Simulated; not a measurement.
# Be3N2 (R3m): band-curvature effective masses by finite differences in Python

Computed with an electronic-structure code through its Python package. Level of theory: DFT LDA, plane waves, PAW.

### Step 1. The structure

Symmetry: R3m, No. 160, trigonal system. The conventional cell has a = 2.840 Å, b = 2.840 Å, c = 14.599 Å, α = 90.00°, β = 90.00°, γ = 120.00°. Around Be (site symmetry 3m) lie 4 N at 1.65 to 2.20 Å. Be (site symmetry 3m) has 4 N at 1.66 to 1.84 Å as nearest neighbours. Be (site symmetry 3m) is surrounded by 4 N at 1.68 to 1.78 Å. N (site symmetry 3m) has 5 Be at 1.65 to 1.68 Å as nearest neighbours. N (site symmetry 3m) has 7 Be at 1.78 to 2.20 Å as nearest neighbours.

Input file POSCAR:

```text
Be3N2
1.0
   1.41980506    0.81972483    4.86621566
  -1.41980506    0.81972483    4.86621566
   0.00000000   -1.63944966    4.86621566
Be N
3 2
Direct
   0.85900108    0.85900108    0.85900108
   0.31769456    0.31769456    0.31769456
   0.08880677    0.08880677    0.08880677
   0.20416268    0.20416268    0.20416268
   0.70843491    0.70843491    0.70843491
```

### Step 2. Script

File be3n2.py:

```python
'''Band curvature masses of Be3N2.'''

import dft as az
from ase.io import read
import numpy as np

atoms = read('POSCAR', format='vasp')
structure = az.Crystal.from_ase(atoms)

base = (
    structure.calculation()
    .functional('lda')
    .kpoints(mesh=(8, 8, 8), center='gamma')
    .occupations('fixed')
)
# step 1: where the edges lie on the mesh
result = base.band_table().run(threads=1)
summary = result.report
levels = np.array(summary['eigenvalues_ev'])
filled = round(summary['n_electrons'] / 2)
edges = {'top filled band': (filled - 1, levels[:, filled - 1].argmax()), 'lowest empty band': (filled, levels[:, filled].argmin())}
gap = levels[:, filled].min() - levels[:, filled - 1].max()
print(f'gap on the mesh {gap:.3f} eV')
if gap <= 0.05:
    print('no gap: band-edge masses have no meaning here')
    edges = {}
reciprocal = 2 * np.pi * np.linalg.inv(result.lattice.cell_ang).T
step = 0.03  # 1/A

# m/m_e = (hbar^2/m_e) / (d2E/dk2), with hbar^2/m_e = 7.61996 eV A^2
pairs = [(0, 1), (0, 2), (1, 2)]
moves = [sign * axis for axis in np.eye(3) for sign in (-1, 1)]
moves += [s1 * np.eye(3)[i] + s2 * np.eye(3)[j] for i, j in pairs for s1 in (1, -1) for s2 in (1, -1)]
for name, (band, index) in edges.items():
    together = int(np.sum(np.abs(levels[index] - levels[index, band]) < 2e-3))
    print(name, 'at k =', np.round(summary['kpoints_frac'][index], 4), f'E = {levels[index, band]:.4f} eV, degeneracy {together}')
    centre = np.array(summary['kpoints_frac'][index]) @ reciprocal
    points = [centre] + [centre + step * move for move in moves]
    table = base.band_structure(points, intervals=1, cartesian=True).run(threads=1).band_structure().channels[0].eigenvalues_ev
    if together > 1:
        level = np.flatnonzero(np.abs(levels[index] - levels[index, band]) < 2e-3)
        along = (table[1, level] + table[2, level] - 2 * table[0, level]) / step ** 2
        print('  degenerate level, no single mass tensor; masses of its branches along x:', np.round(7.61996 / along, 3), 'm_e')
        continue
    e = table[:, band]
    hessian = np.diag((e[1:7:2] + e[2:7:2] - 2 * e[0]) / step ** 2)
    for (i, j), (pp, pm, mp, mm) in zip(pairs, e[7:].reshape(3, 4)):
        hessian[i, j] = hessian[j, i] = (pp - pm - mp + mm) / (4 * step ** 2)
    curvatures, axes = np.linalg.eigh(hessian)
    slope = (e[2:7:2] - e[1:7:2]) / (2 * step)
    print('  slope (eV A):', np.round(slope, 3) + 0.0, '' if np.abs(slope).max() < 0.05 else '- no extremum here, so these are local curvatures and no band-edge masses')
    for curvature, axis in zip(curvatures, axes.T):
        print(f'  principal mass {7.61996 / curvature:8.3f} m_e along', np.round(axis, 2) + 0.0)
```

### Step 3. What the engine is handed

The package turns the script's settings into the engine's input (first run):

```yaml
crystal:
  lattice:
    - [1.41980506, 0.81972483, 4.86621566]
    - [-1.41980506, 0.81972483, 4.86621566]
    - [0.0, -1.63944966, 4.86621566]
  atoms:
    - { symbol: Be, position: [0.85900108, 0.85900108, 0.85900108] }
    - { symbol: Be, position: [0.31769456, 0.31769456, 0.31769456] }
    - { symbol: Be, position: [0.08880677, 0.08880677, 0.08880676999999998] }
    - { symbol: "N", position: [0.20416268, 0.20416268, 0.20416268] }
    - { symbol: "N", position: [0.7084349099999999, 0.70843491, 0.7084349099999999] }
kpoints:
  mp_grid:
    grid: [8, 8, 8]
    shift: [0.0, 0.0, 0.0]
hamiltonian:
  xc: lda
scf:
  occupations:
    method: fixed
output:
  eigenvalues: true
```

### Step 4. The run

Launch:

```
python be3n2.py
```

Q: Estimate wall time and peak memory on 1 thread of Arm Neoverse V1, shared host.

About 12 s, with a peak of 0.43 GiB.
